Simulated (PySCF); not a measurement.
# C₃H₉BrSn: NMR shieldings, spin-spin couplings

Wanted: NMR shieldings, spin-spin couplings for C₃H₉BrSn (`[CH3][Sn]([CH3])([CH3])[Br]`).

Programs: PySCF 2.14.0, with routines of our own; each step states its level. All values are computed. Atoms count from 0.

## (1) The system as given

14 atoms, charge 0, multiplicity 1; geometry from: GFN2-xTB.

## (2) Optimising the geometry at PBE0-D3(BJ)/def2-SVP

What the job is given:

```
{"job": {"xc": "PBE0", "basis": "def2-SVP", "d3": "d3bj", "grid": 1, "maxiter": 30, "shake": 0.01, "kind": "geom"}, "charge": 0, "multiplicity": 1}
C     -1.603780     1.314970    -0.410200
Sn     0.057740     0.118500     0.313150
C      1.927240     0.442970    -0.793080
C     -0.401140    -1.997840     0.640410
Br     0.523820     1.009860     2.602690
H     -1.903460     1.030610    -1.416090
H     -2.465900     1.218130     0.246860
H     -1.321110     2.391400    -0.439350
H      2.751300    -0.084450    -0.274460
H      1.842530     0.082950    -1.791050
H      2.174770     1.500710    -0.791870
H     -0.650280    -2.475420    -0.296800
H     -1.327170    -2.066150     1.284630
H      0.388290    -2.501320     1.117400
```

Started as:

```bash
> OMP_NUM_THREADS=1 python heavy_run.py task.json out
```

The driver reads the jobs from task.json and runs them one after another.

Log:

```text
step   0  E = -2907.40427860  max force = 0.044044
step   1  E = -2907.40861753  max force = 0.012316
step   2  E = -2907.40964884  max force = 0.006287
step   3  E = -2907.40987462  max force = 0.001637
step   4  E = -2907.40996439  max force = 0.002233
step   5  E = -2907.41005480  max force = 0.002090
step   6  E = -2907.41012665  max force = 0.000939
step   7  E = -2907.41018160  max force = 0.000756
step   8  E = -2907.41017963  max force = 0.000631
step   9  E = -2907.41017131  max force = 0.000336
step  10  E = -2907.41016710  max force = 0.000287
step  11  E = -2907.41017031  max force = 0.000328
optimisation converged
```

Run time: 2.1 min. Hardware: 1 thread of Intel Xeon 6975P-C, shared host; peak memory 0.58 GiB.

Step by step:

| step | energy from step 0 (eV) | largest force component (eV/Å) |
| --- | --- | --- |
| 0 | 0.0000 | 2.2648 |
| 1 | -0.1181 | 0.6333 |
| 2 | -0.1461 | 0.3233 |
| 3 | -0.1523 | 0.0842 |
| 4 | -0.1547 | 0.1148 |
| 5 | -0.1572 | 0.1075 |
| 6 | -0.1591 | 0.0483 |
| 7 | -0.1606 | 0.0389 |
| 8 | -0.1606 | 0.0324 |
| 9 | -0.1603 | 0.0173 |
| 10 | -0.1602 | 0.0148 |
| 11 | -0.1603 | 0.0169 |

Close pairs (by a distance rule), those that changed most:

| bond | before (Å) | after (Å) | change (Å) |
| --- | --- | --- | --- |
| Sn1–C2 | 2.196 | 2.143 | -0.053 |
| C3–H13 | 1.051 | 1.099 | +0.048 |
| Sn1–C3 | 2.190 | 2.143 | -0.047 |
| C2–H9 | 1.064 | 1.100 | +0.035 |
| C3–H12 | 1.130 | 1.099 | -0.031 |
| C0–Sn1 | 2.172 | 2.144 | -0.028 |
| C3–H11 | 1.081 | 1.100 | +0.019 |
| Sn1–Br4 | 2.501 | 2.518 | +0.017 |

The final coordinates are the input of the step that follows.

| at the end point | value |
| --- | --- |
| rotational constants (GHz, main isotopes) | 2.365, 1.006, 1.004 |
| dipole moment (D) | 3.40 |

## (3) NMR shieldings: PBE/pcJ-1 Br:dyall-v2z Sn:dyall-v2z, non-relativistic

What the job is given:

```
{"job": {"kind": "hnmr", "xc": "PBE", "basis": {"default": "pcJ-1", "Br": "dyall-v2z", "Sn": "dyall-v2z"}, "rel": "nr"}, "charge": 0, "multiplicity": 1}
C     -1.026760     1.757895    -0.466632
Sn     0.096080     0.105789     0.311768
C      1.925084    -0.273831    -0.738900
C     -1.070416    -1.659237     0.656095
Br     0.818386     0.840788     2.609048
H     -1.376888     1.539525    -1.485974
H     -1.893497     1.948186     0.181184
H     -0.391675     2.654258    -0.485675
H      2.501805    -1.037222    -0.198512
H      1.717970    -0.630336    -1.758311
H      2.518198     0.649535    -0.791229
H     -1.439003    -2.072910    -0.293653
H     -1.924304    -1.414807     1.302793
H     -0.446280    -2.410106     1.159931
```

Level: PBE/pcJ-1 Br:dyall-v2z Sn:dyall-v2z GIAO NMR shielding, non-relativistic, Gaussian nuclei, gas phase.

Log:

```text
non-relativistic SCF
coarse grid: 53152 points
cycle   1  E = -8717.8543467427  dE = -1.936e+02  |g| = 8.523e+00  |ddm| = 3.586e+00
cycle   2  E = -8717.5671823952  dE =  2.872e-01  |g| = 3.260e+00  |ddm| = 2.217e+00
cycle   3  E = -8717.5945580874  dE = -2.738e-02  |g| = 2.297e+00  |ddm| = 2.782e+00
cycle   4  E = -8718.2316512231  dE = -6.371e-01  |g| = 3.824e-01  |ddm| = 1.681e+00
cycle   5  E = -8718.2625675364  dE = -3.092e-02  |g| = 1.132e-01  |ddm| = 4.234e-01
cycle   6  E = -8718.2653509035  dE = -2.783e-03  |g| = 3.271e-02  |ddm| = 1.204e-01
cycle   7  E = -8718.2655194572  dE = -1.686e-04  |g| = 1.144e-02  |ddm| = 3.941e-02
cycle   8  E = -8718.2655356171  dE = -1.616e-05  |g| = 1.315e-03  |ddm| = 1.115e-02
cycle   9  E = -8718.2655360463  dE = -4.292e-07  |g| = 3.223e-04  |ddm| = 2.435e-03
final grid: 109096 points
cycle  10  E = -8718.2656735919  dE = -2.238e-07  |g| = 6.937e-04  |ddm| = 2.047e-03
cycle  11  E = -8718.2656735586  dE =  3.327e-08  |g| = 7.329e-04  |ddm| = 1.266e-03
cycle  12  E = -8718.2656736284  dE = -6.984e-08  |g| = 2.001e-04  |ddm| = 8.397e-04
cycle  13  E = -8718.2656736314  dE = -2.941e-09  |g| = 7.654e-05  |ddm| = 1.925e-04
converged SCF energy = -8718.2656736314
check of the scalar solution
cycle   1  E = -8718.2656736314  dE = -8.718e+03  |FDS-SDF| = 7.654e-05
cycle   2  E = -8718.2656736296  dE =  1.803e-09  |FDS-SDF| = 1.182e-04
cycle   3  E = -8718.2656736328  dE = -3.247e-09  |FDS-SDF| = 1.512e-05
converged, E = -8718.2656736328

Field gradients (au) and densities at the nuclei (bohr^-3)
atom        Vxx        Vyy        Vzz        centre      nuclear mean
  0 C      0.0005     0.0080    -0.0085        125.458        125.455
  1 Sn    -1.4755    -1.4833     2.9588      87241.563      86951.496
  2 C     -0.0008    -0.0079     0.0087        125.457        125.455
  3 C     -0.0006    -0.0079     0.0084        125.458        125.455
  4 Br    -2.0724    -2.0747     4.1471      29280.965      29257.126
  5 H     -0.1443    -0.1484     0.2927          0.472          0.472
  6 H     -0.1441    -0.1487     0.2928          0.471          0.471
  7 H     -0.1440    -0.1487     0.2927          0.471          0.471
  8 H     -0.1439    -0.1486     0.2925          0.471          0.471
  9 H     -0.1444    -0.1485     0.2929          0.472          0.472
 10 H     -0.1441    -0.1487     0.2928          0.472          0.472
 11 H     -0.1444    -0.1487     0.2931          0.472          0.472
 12 H     -0.1441    -0.1487     0.2928          0.471          0.471
 13 H     -0.1440    -0.1486     0.2926          0.472          0.472

Core orbital energies (eV)
atom   shell        mean    spread
  1 Sn 1s       -27969.808   0.000
  1 Sn 2s        -4126.303   0.000
  1 Sn 3s         -793.304   0.000
  1 Sn 4s         -123.819   0.000
  1 Sn 2p        -3859.996   0.031
  1 Sn 3p         -683.499   0.098
  1 Sn 4p          -87.335   0.185
  1 Sn 3d         -479.875   0.087
  1 Sn 4d          -27.183   0.226
  4 Br 1s       -13085.537   0.000
  4 Br 2s        -1679.484   0.000
  4 Br 3s         -227.635   0.000
  4 Br 4s          -18.351   0.000
  4 Br 2p        -1513.696   0.070
  4 Br 3p         -169.655   0.231
  4 Br 3d          -66.337   0.235

Shielding tensors (ppm)
atom      isotropic    diamagn.    paramagn.     s11        s22        s33       span
  0 C       184.28      252.62      -68.34     174.98     184.39     193.48      18.50
  1 Sn     2312.13     5094.51    -2782.38    2264.07    2267.65    2404.67     140.60
  2 C       184.29      252.62      -68.34     174.94     184.41     193.50      18.56
  3 C       184.23      252.62      -68.39     174.84     184.32     193.54      18.70
  4 Br     2761.14     3125.44     -364.30    2706.17    2710.51    2866.74     160.57
  5 H        31.32       30.33        0.98      25.18      27.69      41.09      15.91
  6 H        31.00       29.88        1.12      25.20      28.33      39.47      14.26
  7 H        31.00       29.86        1.14      25.19      28.37      39.45      14.26
  8 H        31.01       29.89        1.12      25.20      28.41      39.43      14.23
  9 H        31.33       30.35        0.98      25.19      27.69      41.10      15.91
 10 H        31.00       29.88        1.12      25.22      28.31      39.48      14.26
 11 H        31.32       30.34        0.98      25.19      27.67      41.11      15.93
 12 H        31.01       29.88        1.13      25.21      28.34      39.47      14.25
 13 H        31.01       29.91        1.11      25.22      28.40      39.42      14.20
```

Run time: 42 s. Hardware: 1 thread of Intel Xeon 6975P-C, shared host; peak memory 1.5 GiB.

Orbitals, density, ELF and potential are computed afterwards from the orbital file.

Frontier orbitals at PBE/dyall-v2z+pcJ-1, with the share of their density that lies nearest to each atom:

| orbital | energy (eV) | lies on |
| --- | --- | --- |
| HOMO | -6.33 | Br4 78 %; C2, C3 about 6 % each |
| LUMO | -0.62 | Sn1 36 %; Br4 31 % |

ELF in a plane through or near 7 of the atoms.

Ten even steps from ' ' (0.00) to '@' (1.00):
```
                                                        
                                                        
                          ......                        
                      ..##@@@@%%--..                    
                      --@@@@@@@@++::--==--              
                      ..%%@@@@@@****@@@@@@**            
            ::..        ::**##**++%%@@@@@@%%            
        ++@@@@@@##..  ..::==**%%####%%@@@@==            
      ..%%@@@@@@@@++--::::--::::==--....                
      ..++%%@@@@%%##**::++==++++::::..                  
        ..--****++**##::++::==++::::..                  
        ..++%%@@@@##++--::--::::******%%@@%%--          
        ==%%@@@@@@##::..::--==####**@@@@@@@@%%::        
        ::**@@@@@@==      ::++%%##**%%@@@@@@**..        
            ..::..        **@@@@@@@@==--==--            
                          ##@@@@@@@@==                  
                          --##@@@@##..                  
                                                        
                                                        
                                                        
```
The map spans 10.5 Å across and 10.6 Å up, centred on the molecule. Atoms in the plane (x, y in Å): Sn1 (0.0, 0.0), H6 (-2.4, -1.2), H7 (-2.6, 0.6), H8 (1.8, 2.0), H10 (0.2, 2.7), H12 (0.8, -2.6), H13 (2.2, -1.5).

On the surface of density 0.002 e/bohr³ the electrostatic potential runs from -0.79 V near Br4 to 1.57 V near H5.

## (4) Spin-spin couplings: PBE/pcJ-1 Br:dyall-v2z Sn:dyall-v2z, non-relativistic

The job, as its differences from that of step 3:

```diff
@@ -1,2 +1,2 @@
-{"job": {"kind": "hnmr", "xc": "PBE", "basis": {"default": "pcJ-1", "Br": "dyall-v2z", "Sn": "dyall-v2z"}, "rel": "nr"}, "charge": 0, "multiplicity": 1}
+{"job": {"kind": "hj", "xc": "PBE", "basis": {"default": "pcJ-1", "Br": "dyall-v2z", "Sn": "dyall-v2z"}, "rel": "nr", "atoms": [1]}, "charge": 0, "multiplicity": 1}
 C     -1.026760     1.757895    -0.466632
```

With the program's defaults for keys left out, this is: PBE/pcJ-1 Br:dyall-v2z Sn:dyall-v2z indirect spin-spin coupling, non-relativistic, Gaussian nuclei, gas phase.

Log:

```text
non-relativistic SCF
coarse grid: 53152 points
cycle   1  E = -8717.8543467427  dE = -1.936e+02  |g| = 8.523e+00  |ddm| = 3.586e+00
cycle   2  E = -8717.5671823952  dE =  2.872e-01  |g| = 3.260e+00  |ddm| = 2.217e+00
cycle   3  E = -8717.5945580874  dE = -2.738e-02  |g| = 2.297e+00  |ddm| = 2.782e+00
cycle   4  E = -8718.2316512231  dE = -6.371e-01  |g| = 3.824e-01  |ddm| = 1.681e+00
cycle   5  E = -8718.2625675364  dE = -3.092e-02  |g| = 1.132e-01  |ddm| = 4.234e-01
cycle   6  E = -8718.2653509035  dE = -2.783e-03  |g| = 3.271e-02  |ddm| = 1.204e-01
cycle   7  E = -8718.2655194572  dE = -1.686e-04  |g| = 1.144e-02  |ddm| = 3.941e-02
cycle   8  E = -8718.2655356171  dE = -1.616e-05  |g| = 1.315e-03  |ddm| = 1.115e-02
cycle   9  E = -8718.2655360463  dE = -4.292e-07  |g| = 3.223e-04  |ddm| = 2.435e-03
final grid: 109096 points
cycle  10  E = -8718.2656735919  dE = -2.238e-07  |g| = 6.937e-04  |ddm| = 2.047e-03
cycle  11  E = -8718.2656735586  dE =  3.327e-08  |g| = 7.329e-04  |ddm| = 1.266e-03
cycle  12  E = -8718.2656736284  dE = -6.984e-08  |g| = 2.001e-04  |ddm| = 8.397e-04
cycle  13  E = -8718.2656736314  dE = -2.941e-09  |g| = 7.654e-05  |ddm| = 1.925e-04
converged SCF energy = -8718.2656736314
two-component SCF
cycle   1  E = -8718.2656736314  dE = -8.718e+03  |FDS-SDF| = 7.654e-05
cycle   2  E = -8718.2656736296  dE =  1.835e-09  |FDS-SDF| = 1.182e-04
cycle   3  E = -8718.2656736329  dE = -3.289e-09  |FDS-SDF| = 1.512e-05
converged, E = -8718.2656736329

Indirect spin-spin couplings
  i        j     bonds      J/Hz   K/1e19 T2/J   anisotropy/Hz
  1 119Sn   0  13C    1     -199.09      175.74      -450.3
  1 119Sn   2  13C    1     -199.07      175.73      -449.4
  1 119Sn   3  13C    1     -199.08      175.73      -449.5
  1 119Sn   4  79Br   1     1222.72    -1079.75     -1227.5
  1 119Sn   5   1H    2       -6.99        1.55       -60.9
  1 119Sn   6   1H    2       41.49       -9.21       -50.2
  1 119Sn   7   1H    2       41.98       -9.32       -50.4
  1 119Sn   8   1H    2       42.17       -9.36       -50.3
  1 119Sn   9   1H    2       -7.10        1.58       -60.5
  1 119Sn  10   1H    2       41.09       -9.12       -49.8
  1 119Sn  11   1H    2       -7.32        1.62       -60.4
  1 119Sn  12   1H    2       41.49       -9.21       -49.9
  1 119Sn  13   1H    2       42.33       -9.40       -50.5
```

It took 34 s on 1 thread of Intel Xeon 6975P-C, shared host; peak memory 1.4 GiB.

## (5) NMR shieldings: PBE/pcJ-1 Br:dyall-v2z Sn:dyall-v2z, spin-free

The job, as its differences from that of step 4:

```diff
@@ -1,2 +1,2 @@
-{"job": {"kind": "hj", "xc": "PBE", "basis": {"default": "pcJ-1", "Br": "dyall-v2z", "Sn": "dyall-v2z"}, "rel": "nr", "atoms": [1]}, "charge": 0, "multiplicity": 1}
+{"job": {"kind": "hnmr", "xc": "PBE", "basis": {"default": "pcJ-1", "Br": "dyall-v2z", "Sn": "dyall-v2z"}, "rel": "sf"}, "charge": 0, "multiplicity": 1}
 C     -1.026760     1.757895    -0.466632
```

Method: PBE/pcJ-1 Br:dyall-v2z Sn:dyall-v2z GIAO NMR shielding, spin-free X2C, Gaussian nuclei, gas phase.

Log:

```text
spin-free SCF
coarse grid: 53152 points
cycle   1  E = -8901.6762562291  dE = -3.140e-01  |g| = 7.679e-01  |ddm| = 3.086e+00
cycle   2  E = -8901.4864558458  dE =  1.898e-01  |g| = 1.104e+00  |ddm| = 1.599e+00
cycle   3  E = -8901.8051535408  dE = -3.187e-01  |g| = 1.261e-01  |ddm| = 1.077e+00
cycle   4  E = -8901.8070829148  dE = -1.929e-03  |g| = 6.503e-02  |ddm| = 1.984e-01
cycle   5  E = -8901.8078717782  dE = -7.889e-04  |g| = 2.553e-02  |ddm| = 8.472e-02
cycle   6  E = -8901.8079076038  dE = -3.583e-05  |g| = 3.475e-03  |ddm| = 1.591e-02
cycle   7  E = -8901.8079100641  dE = -2.460e-06  |g| = 1.535e-03  |ddm| = 6.517e-03
final grid: 109096 points
cycle   8  E = -8901.8088783964  dE = -3.789e-06  |g| = 6.198e-03  |ddm| = 5.652e-03
cycle   9  E = -8901.8088734306  dE =  4.966e-06  |g| = 5.646e-03  |ddm| = 9.670e-03
cycle  10  E = -8901.8088786833  dE = -5.253e-06  |g| = 2.980e-03  |ddm| = 9.382e-03
cycle  11  E = -8901.8088804957  dE = -1.812e-06  |g| = 2.466e-04  |ddm| = 2.988e-03
cycle  12  E = -8901.8088805029  dE = -7.203e-09  |g| = 3.522e-05  |ddm| = 2.000e-04
converged SCF energy = -8901.8088805029
check of the scalar solution
cycle   1  E = -8901.8088805029  dE = -8.902e+03  |FDS-SDF| = 3.522e-05
cycle   2  E = -8901.8088805019  dE =  9.768e-10  |FDS-SDF| = 7.046e-05
converged, E = -8901.8088805019

Field gradients (au) and densities at the nuclei (bohr^-3)
atom        Vxx        Vyy        Vzz        centre      nuclear mean
  0 C     -0.0073    -0.0242     0.0315        126.047        126.044
  1 Sn    -1.6224    -1.6296     3.2519     188558.280     183469.540
  2 C     -0.0065    -0.0235     0.0300        126.047        126.044
  3 C     -0.0068    -0.0235     0.0303        126.047        126.044
  4 Br    -2.3039    -2.3061     4.6100      40848.395      40788.462
  5 H     -0.1445    -0.1476     0.2921          0.472          0.472
  6 H     -0.1442    -0.1479     0.2921          0.472          0.472
  7 H     -0.1441    -0.1479     0.2920          0.472          0.472
  8 H     -0.1440    -0.1478     0.2918          0.472          0.472
  9 H     -0.1445    -0.1477     0.2923          0.472          0.472
 10 H     -0.1442    -0.1479     0.2921          0.472          0.472
 11 H     -0.1446    -0.1478     0.2924          0.472          0.472
 12 H     -0.1442    -0.1479     0.2921          0.472          0.472
 13 H     -0.1442    -0.1478     0.2919          0.472          0.472
without picture change
  1 Sn                           3.5536                    400164.800
  4 Br                           4.7647                     66307.040

Core orbital energies (eV)
atom   shell        mean    spread
  1 Sn 1s       -28959.204   0.000
  1 Sn 2s        -4371.918   0.000
  1 Sn 3s         -843.628   0.000
  1 Sn 4s         -133.560   0.000
  1 Sn 2p        -3927.112   0.031
  1 Sn 3p         -697.957   0.095
  1 Sn 4p          -89.508   0.168
  1 Sn 3d         -472.542   0.085
  1 Sn 4d          -25.793   0.218
  4 Br 1s       -13300.043   0.000
  4 Br 2s        -1729.148   0.000
  4 Br 3s         -235.785   0.000
  4 Br 4s          -18.901   0.000
  4 Br 2p        -1524.966   0.073
  4 Br 3p         -171.300   0.240
  4 Br 3d          -64.634   0.247

Shielding tensors (ppm)
atom      isotropic    diamagn.    paramagn.     s11        s22        s33       span
  0 C       178.18      252.14      -73.96     165.84     176.25     192.45      26.61
  1 Sn     2243.52     5140.02    -2896.49    2177.95    2181.38    2371.23     193.28
  2 C       178.21      252.15      -73.94     165.84     176.33     192.47      26.63
  3 C       178.15      252.14      -73.99     165.72     176.27     192.47      26.74
  4 Br     2710.40     3139.28     -428.88    2607.23    2612.06    2911.90     304.67
  5 H        31.09       30.29        0.80      25.10      27.51      40.65      15.55
  6 H        30.76       29.81        0.95      25.14      28.12      39.03      13.89
  7 H        30.77       29.80        0.97      25.13      28.16      39.01      13.88
  8 H        30.78       29.83        0.95      25.14      28.20      39.00      13.86
  9 H        31.10       30.31        0.79      25.12      27.51      40.67      15.55
 10 H        30.77       29.82        0.95      25.16      28.10      39.04      13.89
 11 H        31.10       30.30        0.79      25.11      27.49      40.68      15.57
 12 H        30.77       29.81        0.96      25.15      28.14      39.03      13.88
 13 H        30.78       29.85        0.93      25.16      28.19      38.99      13.83
```

It took 43 s on 1 thread of Intel Xeon 6975P-C, shared host; peak memory 1.5 GiB.

## (6) Shieldings side by side

| run | Sn1 | Br4 | C0 | C3 | C2 | H6 | H7 | time |
| --- | --- | --- | --- | --- | --- | --- | --- | --- |
| step 3, PBE/pcJ-1 Br:dyall-v2z Sn:dyall-v2z, non-relativistic | 2312.1 | 2761.1 | 184.3 | 184.2 | 184.3 | 31.0 | 31.0 | 42 s |
| step 5, PBE/pcJ-1 Br:dyall-v2z Sn:dyall-v2z, spin-free | 2243.5 | 2710.4 | 178.2 | 178.2 | 178.2 | 30.8 | 30.8 | 43 s |

## (7) What came out

| quantity | value |
| --- | --- |
| rotational constants (main isotopes) | 2.37, 1.01, 1.00 GHz |
| shieldings (step 3, PBE/pcJ-1 Br:dyall-v2z Sn:dyall-v2z, non-relativistic) | C0 184.3, Sn1 2312.1, C2 184.3, C3 184.2, Br4 2761.1 ppm |
| surface potential, least and greatest | -0.79 V and 1.57 V |
| largest reduced coupling (step 4, PBE/pcJ-1 Br:dyall-v2z Sn:dyall-v2z, non-relativistic) | Sn1–Br4: J = 1222.7 Hz, K = -1080·10¹⁹ T²/J |
| shieldings (step 5, PBE/pcJ-1 Br:dyall-v2z Sn:dyall-v2z, spin-free) | C0 178.2, Sn1 2243.5, C2 178.2, C3 178.2, Br4 2710.4 ppm |

In words: The optimisation took 11 steps and gained 0.160 eV; among the close pairs (by a distance rule), Sn1–C2 changed most, from 2.196 to 2.143 Å. No frequency check was run at this level, so the end point may be a saddle. In step 3, Br4 has the widest tensor, 161 ppm. Couplings to heavy atoms from non-relativistic runs lack large relativistic terms. Sn1 moves most between the runs, by 69 ppm; the labels say what changes from run to run. No run holds spin-orbit coupling, which is large for shieldings at and beside heavy atoms.
